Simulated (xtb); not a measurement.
**InF3 (SMILES [F][In]([F])[F]): GFN2-xTB**

Wanted: the energy of InF3. 

The results are computed with xtb 6.7.1 later snapshot.

3 further runs of the same task are left out: 3 set aside as unsound or not needed.

## Step 1: The molecule

InF3: 4 atoms, total charge 0, spin state singlet. As SMILES, `[F][In]([F])[F]`. Geometry: a GFN2-xTB relaxation, a rough one for these elements and not checked as a minimum.

Bond lengths: In1–F2 1.964 Å, In1–F3 1.964 Å, In1–F4 1.963 Å. Angles: F2–In1–F3 119.8°, F2–In1–F4 120.1°, F3–In1–F4 120.2°.

## Step 2: The energy at GFN2-xTB

Contents of detailed.inp:

```
$scc
   broydamp=0.8
$end
```

Contents of start.xyz:

```xyz
4

In    -0.00154000    -0.00147000    -0.00158000
F      1.96257000    -0.02634000     0.01378000
F     -0.95441000     1.71557000    -0.01732000
F     -1.00662000    -1.68776000     0.00512000
```

Started as:

```sh
$ xtb --scc -I detailed.inp -c 0 -- start.xyz | tee start.out
```

Log:

```text
* xtb version 6.7.1
   ID    Z sym.   atoms
    1   49 In     1
    2    9 F      2-4

           -------------------------------------------------
          |                Calculation Setup                |
           -------------------------------------------------

          program call               : xtb --scc -I detailed.inp -c 0 -- start.xyz
          coordinate file            : start.xyz
          omp threads                :                     1

           -------------------------------------------------
          |                 G F N 2 - x T B                 |
           -------------------------------------------------

      * Hamiltonian:
        H0-scaling (s, p, d)           1.850000    2.230000    2.230000
        zeta-weighting                 0.500000
      * Dispersion:
        s8                             2.700000
        a1                             0.520000
        a2                             5.000000
        s9                             5.000000
      * Repulsion:
        kExp                           1.500000    1.000000
        rExp                           1.000000
      * Coulomb:
        alpha                          2.000000
        third order                    shell-resolved
        anisotropic                    true
        a3                             3.000000
        a5                             4.000000
        cn-shift                       1.200000
        cn-exp                         4.000000
        max-rad                        5.000000

          ...................................................
          :                      SETUP                      :
          :.................................................:
          :  # basis functions                  22          :
          :  # atomic orbitals                  21          :
          :  # shells                            9          :
          :  # electrons                        24          :
          :  max. iterations                   250          :
          :  Hamiltonian                  GFN2-xTB          :
          :  restarted?                      false          :
          :  GBSA solvation                  false          :
          :  PC potential                    false          :
          :  electronic temp.          300.0000000     K    :
          :  accuracy                    1.0000000          :
          :  -> integral cutoff          0.2500000E+02      :
          :  -> integral neglect         0.1000000E-07      :
          :  -> SCF convergence          0.1000000E-05 Eh   :
          :  -> wf. convergence          0.1000000E-03 e    :
          :  Broyden damping             0.8000000          :
          :  net charge                          0          :
          :  unpaired electrons                  0          :
          ...................................................

 iter      E             dE          RMSdq      gap      omega  full diag
   1    -15.4807853 -0.154808E+02  0.204E+01    2.22       0.0  T
   2    -15.4283951  0.523902E-01  0.748E+00    3.45       1.0  T
   3    -15.2662284  0.162167E+00  0.746E+00    1.57       1.0  T
   4    -15.4856325 -0.219404E+00  0.327E+00    2.34       1.0  T
   5    -15.4943147 -0.868222E-02  0.139E+00    2.50       1.0  T
   6    -15.4952587 -0.944038E-03  0.109E+00    2.52       1.0  T
   7    -15.4963934 -0.113473E-02  0.441E-01    2.69       1.0  T
   8    -15.4967276 -0.334119E-03  0.213E-02    2.64       2.4  T
   9    -15.4967281 -0.490695E-06  0.766E-03    2.63       6.5  T
  10    -15.4967281 -0.625780E-07  0.434E-03    2.63      11.5  T
  11    -15.4967281 -0.270042E-07  0.791E-04    2.63      63.2  T
  12    -15.4967281 -0.513086E-09  0.362E-04    2.63     138.3  T

   *** convergence criteria satisfied after 12 iterations ***

         #    Occupation            Energy/Eh            Energy/eV
      -------------------------------------------------------------
         1        2.0000           -0.8460579             -23.0224
       ...           ...                  ...                  ...
         6        2.0000           -0.5491258             -14.9425
         7        2.0000           -0.5435398             -14.7905
         8        2.0000           -0.5415958             -14.7376
         9        2.0000           -0.5414316             -14.7331
        10        2.0000           -0.5375864             -14.6285
        11        2.0000           -0.5375440             -14.6273
        12        2.0000           -0.5362593             -14.5924 (HOMO)
        13                         -0.4394628             -11.9584 (LUMO)
        14                         -0.1928475              -5.2476
        15                         -0.0697358              -1.8976
        16                         -0.0693524              -1.8872
        17                         -0.0692013              -1.8831
       ...                                ...                  ...
        21                          0.4626225              12.5886
      -------------------------------------------------------------
                  HL-Gap            0.0967965 Eh            2.6340 eV
             Fermi-level           -0.4878610 Eh          -13.2754 eV

 SCC (total)                   0 d,  0 h,  0 min,  0.004 sec
 SCC setup                      ...        0 min,  0.000 sec (  2.145%)
 Dispersion                     ...        0 min,  0.000 sec (  0.761%)
 classical contributions        ...        0 min,  0.000 sec (  0.144%)
 integral evaluation            ...        0 min,  0.001 sec ( 14.473%)
 iterations                     ...        0 min,  0.002 sec ( 59.688%)
 molecular gradient             ...        0 min,  0.001 sec ( 20.474%)
 printout                       ...        0 min,  0.000 sec (  1.973%)

         :::::::::::::::::::::::::::::::::::::::::::::::::::::
         ::                     SUMMARY                     ::
         :::::::::::::::::::::::::::::::::::::::::::::::::::::
         :: total energy             -15.492044356974 Eh    ::
         :: gradient norm              0.000287501725 Eh/a0 ::
         :: HOMO-LUMO gap              2.633968019371 eV    ::
         ::.................................................::
         :: SCC energy               -15.496727842318 Eh    ::
         :: -> isotropic ES            0.051102436182 Eh    ::
         :: -> anisotropic ES          0.003333490735 Eh    ::
         :: -> anisotropic XC         -0.003523995979 Eh    ::
         :: -> dispersion             -0.001373738332 Eh    ::
         :: repulsion energy           0.004683485343 Eh    ::
         :: add. restraining           0.000000000000 Eh    ::
         :: total charge               0.000000000000 e     ::
         :::::::::::::::::::::::::::::::::::::::::::::::::::::

           -------------------------------------------------
          |                Property Printout                |
           -------------------------------------------------

    * Orbital Energies and Occupations

         #    Occupation            Energy/Eh            Energy/eV
      -------------------------------------------------------------
         1        2.0000           -0.8460579             -23.0224
         2        2.0000           -0.8422526             -22.9189
         3        2.0000           -0.8421647             -22.9165
         4        2.0000           -0.6302985             -17.1513
         5        2.0000           -0.5491367             -14.9428
         6        2.0000           -0.5491258             -14.9425
         7        2.0000           -0.5435398             -14.7905
         8        2.0000           -0.5415958             -14.7376
         9        2.0000           -0.5414316             -14.7331
        10        2.0000           -0.5375864             -14.6285
        11        2.0000           -0.5375440             -14.6273
        12        2.0000           -0.5362593             -14.5924 (HOMO)
        13                         -0.4394628             -11.9584 (LUMO)
        14                         -0.1928475              -5.2476
        15                         -0.0697358              -1.8976
        16                         -0.0693524              -1.8872
        17                         -0.0692013              -1.8831
        18                         -0.0686639              -1.8684
        19                          0.0635701               1.7298
        20                          0.4617417              12.5646
        21                          0.4626225              12.5886
      -------------------------------------------------------------
                  HL-Gap            0.0967965 Eh            2.6340 eV
             Fermi-level           -0.4878610 Eh          -13.2754 eV

     #   Z          covCN         q      C6AA      α(0)
     1  49          2.062     0.565   337.223    40.271
     2   9          0.687    -0.188    11.131     3.939
     3   9          0.687    -0.188    11.129     3.939
     4   9          0.687    -0.188    11.127     3.938

 Mol. C6AA /au·bohr⁶  :        761.675201
 Mol. C8AA /au·bohr⁸  :      67893.642376
 Mol. α(0) /au        :         52.087278

Wiberg/Mayer (AO) data.
largest (>0.10) Wiberg bond orders for each atom

 ---------------------------------------------------------------------------
     #   Z sym  total        # sym  WBO       # sym  WBO       # sym  WBO
 ---------------------------------------------------------------------------
     1  49      2.864 --     4      0.955     3      0.955     2      0.954
     2   9      1.305 --     1      0.954     3      0.175     4      0.175
     3   9      1.305 --     1      0.955     2      0.175     4      0.175
     4   9      1.305 --     1      0.955     2      0.175     3      0.175
 ---------------------------------------------------------------------------

Topologies differ in total number of bonds
Writing topology from bond orders to xtbtopo.mol

molecular dipole:
                 x           y           z       tot (Debye)
 q only:       -0.003      -0.003      -0.002
   full:       -0.005      -0.005      -0.004       0.020
molecular quadrupole (traceless):
                xx          xy          yy          xz          yz          zz
 q only:       -1.937      -0.008      -1.950      -0.039       0.039       3.887
  q+dip:       -2.519      -0.012      -2.539      -0.050       0.051       5.057
   full:       -4.093      -0.021      -4.129      -0.082       0.083       8.222

           -------------------------------------------------
          | TOTAL ENERGY              -15.492044356974 Eh   |
          | GRADIENT NORM               0.000287501725 Eh/α |
          | HOMO-LUMO GAP               2.633968019371 eV   |
           -------------------------------------------------

------------------------------------------------------------------------
------------------------------------------------------------------------
 total:
 * wall-time:     0 d,  0 h,  0 min,  0.013 sec
 *  cpu-time:     0 d,  0 h,  0 min,  0.013 sec
 * ratio c/w:     1.000 speedup
 SCF:
 * wall-time:     0 d,  0 h,  0 min,  0.004 sec
 *  cpu-time:     0 d,  0 h,  0 min,  0.004 sec
 * ratio c/w:     1.000 speedup
```

Standard error:

```text
normal termination of xtb
```

It took 0.026 s on 1 thread of Arm Neoverse N1, shared host.

## Step 3: Outcome

At GFN2-xTB:

```
                      quantity         value
                  total energy  -15.49204 Eh
                 dipole moment        0.02 D
                   HOMO energy     -14.59 eV
                   LUMO energy     -11.96 eV
                 HOMO–LUMO gap       2.63 eV
             dispersion energy  -3.61 kJ/mol
mean polarisability (D4 model)    52.1 bohr³
```
